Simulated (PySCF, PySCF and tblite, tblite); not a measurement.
# C₆H₈AsN: a path driven as pyramidal inversion, and NMR exchange, part 2 of 2

PySCF and tblite. Atoms count from 0.

### Step 7. Shieldings, saddle of leg 1: CAM-B3LYP/pcSseg-1

The job: settings as JSON, then the geometry in Å.

```
{"job": {"kind": "nmr", "xc": "CAM-B3LYP", "basis": "pcSseg-1", "pop": false}, "charge": 0, "multiplicity": 1}
N     -3.343567    -0.196778    -1.231219
C     -2.633801    -0.284345    -0.339836
C     -1.712980    -0.389396     0.766331
C     -0.309147    -0.101330     0.292551
C      0.359924     0.982510     0.667349
C      1.749748     1.265239     0.185422
As     2.059017    -0.315735    -0.937837
C      0.286765    -1.106004    -0.654517
H     -2.014592     0.321594     1.540485
H     -1.779018    -1.405160     1.171154
H     -0.081738     1.704751     1.341910
H      1.779311     2.210502    -0.368769
H      2.443753     1.353342     1.029198
H      3.199094    -0.760481    -1.698502
H      0.315660    -2.102598    -0.197232
H     -0.318429    -1.176111    -1.566487
```

Standard output:

```text
coarse grid: 63312 points
cycle   1  E = -2523.5775349361  dE =  6.243e-01  |g| = 8.403e-01  |ddm| = 3.958e+00
cycle   2  E = -2523.4882266312  dE =  8.931e-02  |g| = 9.839e-01  |ddm| = 1.143e+00
cycle   3  E = -2523.6475128441  dE = -1.593e-01  |g| = 2.779e-01  |ddm| = 7.899e-01
cycle   4  E = -2523.6623132439  dE = -1.480e-02  |g| = 5.965e-02  |ddm| = 1.791e-01
cycle   5  E = -2523.6627743125  dE = -4.611e-04  |g| = 1.132e-02  |ddm| = 4.873e-02
cycle   6  E = -2523.6627988604  dE = -2.455e-05  |g| = 3.565e-03  |ddm| = 1.418e-02
cycle   7  E = -2523.6628018530  dE = -2.993e-06  |g| = 1.241e-03  |ddm| = 4.164e-03
final grid: 134296 points
cycle   8  E = -2523.6628024093  dE =  2.145e-07  |g| = 1.676e-03  |ddm| = 2.702e-03
cycle   9  E = -2523.6628017891  dE =  6.202e-07  |g| = 2.388e-03  |ddm| = 2.959e-03
cycle  10  E = -2523.6628030020  dE = -1.213e-06  |g| = 2.136e-04  |ddm| = 1.700e-03
cycle  11  E = -2523.6628030103  dE = -8.284e-09  |g| = 3.785e-05  |ddm| = 1.455e-04
cycle  12  E = -2523.6628030106  dE = -2.983e-10  |g| = 9.952e-06  |ddm| = 3.868e-05
converged SCF energy = -2523.6628030106

GIAO shielding tensors (ppm)
atom      isotropic    diamagn.    paramagn.     s11        s22        s33       span
  0 N      -36.374     340.809    -377.184   -210.288   -194.666    295.831    506.119
  1 C       62.107     260.499    -198.392    -55.874    -52.000    294.195    350.070
  2 C      159.844     245.246     -85.402    146.874    153.104    179.553     32.679
  3 C       42.349     262.893    -220.544    -66.683     57.670    136.060    202.743
  4 C       46.570     255.132    -208.562    -51.361     60.069    131.001    182.361
  5 C      154.226     248.971     -94.745    131.528    146.691    184.459     52.931
  6 As    1616.998    2879.351   -1262.353   1164.192   1212.077   2474.726   1310.533
  7 C      156.365     248.026     -91.661    135.871    146.993    186.232     50.361
  8 H       28.705      28.430       0.276     24.047     28.260     33.809      9.763
  9 H       28.944      27.484       1.461     25.215     27.488     34.131      8.916
 10 H       25.767      33.045      -7.277     22.860     26.360     28.082      5.222
 11 H       27.764      29.052      -1.288     21.776     25.538     35.978     14.201
 12 H       27.844      28.558      -0.714     21.750     25.594     36.188     14.438
 13 H       24.465      29.951      -5.487     18.440     22.339     32.614     14.174
 14 H       28.280      29.878      -1.598     21.546     27.599     35.694     14.147
 15 H       27.561      30.711      -3.150     21.211     26.734     34.736     13.525
```

Run time: 91 s. Hardware: 1 thread of Arm Neoverse N1, shared host; peak memory 1.1 GiB.

In short: HOMO -6.14 eV, LUMO 0.70 eV; dipole 3.85 D.

The fields below are evaluated on a grid from the run's orbitals.

Frontier orbitals at CAM-B3LYP/pcSseg-1, with the share of their density that lies nearest to each atom:

```csv
orbital,energy (eV),lies on
HOMO,-6.14,As6 70 %; H13 13 %
LUMO,0.70,"H13 32 %; As6 26 %; C5, C7 about 11 % each"
```

ELF in a plane through or near 7 of the atoms.

Ten even steps from ' ' (0.00) to '@' (1.00):
```
                                                        
                                                        
                                                        
                        ++%%##..                        
                      --@@@@@@##    ....                
            ::==--..  ==@@@@@@**  ::%%%%--              
          --##%%%%++==++##@@%%..  ##@@@@==              
          --##%%%%--##%%##..++....##@@##::              
          ..==**++::**%%::++%%==**++++++--....          
            ::++%%%%**::--**..--%%++++%%##++--::        
            ::==++====  ..**====**++##%%**++==::        
          ..--::==##--==**++%%**..  ::======--..        
        ::****--++==--**##::::++::    ::--::::..        
      ::%%@@@@%%::::..####--**##==      ....            
      --@@@@@@@@%%--::----==****==                      
      ..%%@@@@@@**..    ....::::..                      
          ==++==..                                      
                                                        
                                                        
                                                        
```
The map spans 11.5 Å across and 9.5 Å up, centred on the molecule. Atoms in the plane (x, y in Å): C3 (0.4, 0.1), C4 (-0.5, 1.1), C5 (-2.0, 0.9), As6 (-2.0, -1.1), C7 (-0.1, -1.3), H10 (-0.2, 2.2), H13 (-3.1, -2.1).

On the surface of density 0.002 e/bohr³ the electrostatic potential runs from -1.82 V near N0 to 1.39 V near H8.

### Step 8. Shieldings, end: CAM-B3LYP/pcSseg-1

The job: settings as JSON, then the geometry in Å.

```
{"job": {"kind": "nmr", "xc": "CAM-B3LYP", "basis": "pcSseg-1", "pop": false}, "charge": 0, "multiplicity": 1}
N     -3.079495    -0.340479    -1.552437
C     -2.497650    -0.327208    -0.568698
C     -1.727637    -0.309412     0.650761
C     -0.270776    -0.097168     0.323153
C      0.412391     0.989448     0.646906
C      1.862483     1.055169     0.285284
As     2.180267    -0.431799    -1.000958
C      0.449335    -1.199453    -0.397711
H     -2.103263     0.493055     1.291428
H     -1.868958    -1.268962     1.160361
H     -0.026785     1.815072     1.190631
H      2.129530     2.025928    -0.139878
H      2.477088     0.920122     1.183375
H      1.549143     0.313361    -2.152394
H      0.624372    -2.037799     0.287888
H     -0.139618    -1.585230    -1.234384
```

Standard output:

```text
coarse grid: 63312 points
cycle   1  E = -2523.6571878470  dE =  4.810e-01  |g| = 8.609e-01  |ddm| = 3.907e+00
cycle   2  E = -2523.5670728836  dE =  9.011e-02  |g| = 1.006e+00  |ddm| = 1.168e+00
cycle   3  E = -2523.7299353637  dE = -1.629e-01  |g| = 2.737e-01  |ddm| = 8.024e-01
cycle   4  E = -2523.7442014783  dE = -1.427e-02  |g| = 6.819e-02  |ddm| = 1.842e-01
cycle   5  E = -2523.7448605316  dE = -6.591e-04  |g| = 1.040e-02  |ddm| = 6.203e-02
cycle   6  E = -2523.7448853590  dE = -2.483e-05  |g| = 3.877e-03  |ddm| = 1.460e-02
cycle   7  E = -2523.7448889558  dE = -3.597e-06  |g| = 1.048e-03  |ddm| = 4.555e-03
final grid: 134296 points
cycle   8  E = -2523.7448557890  dE =  5.830e-08  |g| = 1.353e-03  |ddm| = 2.761e-03
cycle   9  E = -2523.7448553815  dE =  4.075e-07  |g| = 1.959e-03  |ddm| = 2.455e-03
cycle  10  E = -2523.7448561539  dE = -7.724e-07  |g| = 2.237e-04  |ddm| = 1.375e-03
cycle  11  E = -2523.7448561632  dE = -9.298e-09  |g| = 3.708e-05  |ddm| = 1.676e-04
cycle  12  E = -2523.7448561635  dE = -3.129e-10  |g| = 1.317e-05  |ddm| = 4.975e-05
converged SCF energy = -2523.7448561635

GIAO shielding tensors (ppm)
atom      isotropic    diamagn.    paramagn.     s11        s22        s33       span
  0 N      -34.312     341.175    -375.487   -209.437   -192.591    299.093    508.529
  1 C       61.433     260.756    -199.323    -56.632    -52.303    293.234    349.866
  2 C      162.424     245.445     -83.021    149.540    158.821    178.911     29.371
  3 C       37.542     262.348    -224.805    -72.482     58.286    126.823    199.305
  4 C       42.203     253.386    -211.183    -57.148     60.369    123.389    180.537
  5 C      153.082     249.836     -96.754    124.363    153.669    181.214     56.852
  6 As    1421.053    2873.170   -1452.117   1131.039   1562.469   1569.652    438.613
  7 C      152.256     247.780     -95.524    121.274    153.413    182.080     60.806
  8 H       28.548      28.460       0.088     23.519     28.144     33.981     10.462
  9 H       29.065      27.518       1.547     25.328     27.398     34.468      9.140
 10 H       25.679      33.223      -7.543     22.679     25.985     28.375      5.696
 11 H       29.245      29.825      -0.580     24.408     26.573     36.753     12.345
 12 H       29.169      29.532      -0.362     24.017     27.026     36.465     12.449
 13 H       27.848      30.337      -2.488     22.065     23.613     37.868     15.803
 14 H       29.426      30.172      -0.746     24.004     28.221     36.055     12.051
 15 H       28.981      31.386      -2.406     23.900     27.832     35.209     11.309
```

Wall time 77 s (1 thread of Arm Neoverse N1, shared host); peak memory 1.1 GiB.

Key values: HOMO -8.55 eV, LUMO 0.95 eV; dipole 3.91 D.

### Step 9. Kinetics and line shapes

The job: settings as JSON, then the geometry in Å.

```
{"job": {"smiles": "N#CCC1=CC[AsH]C1", "charge": 0, "mult": 1, "motion": "inversion", "what": "arsenic", "atoms": [6], "drives": [{"terms": [["t", [13, 5, 7, 6], 0.3333333333333333], ["t", [5, 7, 13, 6], 0.3333333333333333], ["t", [7, 13, 5, 6], 0.3333333333333333]], "neg": true, "n": 8}], "study": "path", "level": {"kind": "nmr", "xc": "CAM-B3LYP", "basis": "pcSseg-1"}, "fields": [300, 800, 900], "first": 4, "seed": 359, "kind": "path"}, "charge": 0, "multiplicity": 1}
N     -3.433583    -0.113884    -0.933831
C     -2.626926    -0.308665    -0.147745
C     -1.578691    -0.540184     0.815612
C     -0.256592    -0.109238     0.231272
C      0.424624     0.949959     0.640222
C      1.695846     1.297060    -0.067408
As     2.158132    -0.283572    -1.184267
C      0.284346    -0.892237    -0.929570
H     -1.805376     0.026199     1.723011
H     -1.562597    -1.608547     1.056692
H      0.083734     1.590187     1.442741
H      1.533459     2.172302    -0.707201
H      2.495252     1.556721     0.631453
H      2.666224    -1.078974     0.002065
H      0.224430    -1.971035    -0.758990
H     -0.309878    -0.677150    -1.825468
```

Standard output:

```text
stationary points (kcal/mol above the start)
  n  kind          group   xTB      DFT    lowest mode
  0  minimum      C1       0.00     0.00      35.4
  1  saddle       C1      71.66    51.65   -1763.8
  2  minimum      C1       0.03    -0.08      40.7

GFN2-xTB energies: T/K, barrier G, reaction G (kcal/mol), k forward, k back (1/s)
 150.00    70.72     0.07   2.83e-91    3.6e-91
 200.00    70.72     0.08   2.17e-65   2.64e-65
 250.00    70.73     0.08   7.69e-50   9.08e-50
 298.15    70.74     0.09    8.7e-40   1.01e-39
 350.00    70.76     0.09   4.77e-32   5.45e-32
 400.00    70.79     0.10   1.76e-26   1.99e-26
 500.00    70.87     0.11    1.1e-18   1.23e-18

CAM-B3LYP/pcSseg-1 + D3(BJ) energies: T/K, barrier G, reaction G (kcal/mol), k forward, k back (1/s)
 150.00    50.71    -0.04    4.1e-62   3.63e-62
 200.00    50.71    -0.03   1.61e-43    1.5e-43
 250.00    50.72    -0.02   2.41e-32   2.29e-32
 298.15    50.73    -0.02   4.08e-25   3.94e-25
 350.00    50.75    -0.01    1.5e-19   1.47e-19
 400.00    50.77    -0.01   1.51e-15    1.5e-15
 500.00    50.85     0.00   6.17e-10   6.17e-10
```

Barriers by level (kcal/mol; entropies in cal/(mol K)). Zero-point and thermal terms come from xTB in every row. ΔG‡ leaves symmetry out; the rate counts one path; effective ΔG‡, where given, is the barrier that would give that rate by Eyring's equation alone:

```csv
level,ΔE‡,with zero-point,ΔH‡,ΔS‡,ΔG‡ (298 K),ΔE of reaction,k at 298 K (1/s),effective ΔG‡
GFN2-xTB,71.66,70.74,70.71,-0.1,70.74,0.03,8.7e-40,70.74
CAM-B3LYP/pcSseg-1 + D3(BJ),51.65,50.72,50.70,-0.1,50.73,-0.08,4.1e-25,50.73
```

Sites that the driver pairs across this motion, and where their lines would merge (no couplings; faster rotations or exchange between molecules can average them sooner):

```csv
nucleus,sites: shielding (ppm),proton frequency (MHz),spread (Hz),coalescence (K),lines at 298 K
$^{1}$H,H14: 29.68; H14 (end): 29.43,900,226,above 800,–
$^{1}$H,H15: 28.73; H15 (end): 28.98,900,225,above 800,–
$^{13}$C,C7: 151.7; C7 (end): 152.3,900,119,above 800,–
$^{1}$H,H9: 28.94; H9 (end): 29.07,900,114,above 800,–
$^{1}$H,H11: 29.13; H11 (end): 29.25,900,102,above 800,–
$^{1}$H,H13: 27.96; H13 (end): 27.85,900,96,above 800,–
$^{1}$H,H12: 29.27; H12 (end): 29.17,900,92,above 800,–
$^{13}$C,C2: 162.1; C2 (end): 162.4,900,77,above 800,–
```

Rows that set an atom against itself at the end compare its shielding in the two forms.

### Step 10. Outcome

What follows sums up all 2 parts.

| quantity | value |
| --- | --- |
| barrier (CAM-B3LYP/pcSseg-1 + D3(BJ)) | ΔE‡ 51.6, ΔG‡(298 K) 50.7 kcal/mol |
| barrier (GFN2-xTB) | ΔE‡ 71.7 kcal/mol |
| rate at 298 K | 4.1e-25 s⁻¹ |
| end of the path | -0.1 kcal/mol from the start |
| stages that failed or stayed incomplete | 1 |

**Reading.** The barrier is 51.6 kcal/mol at the DFT level (xTB: 71.7); with thermal terms and the count of paths the DFT value gives a rate of 4.1e-25 s⁻¹ at 298 K. An error of 1.4 kcal/mol changes that rate tenfold. The moving atom is hydrogen and the barrier is narrow, so tunnelling, which is left out, should speed the exchange.
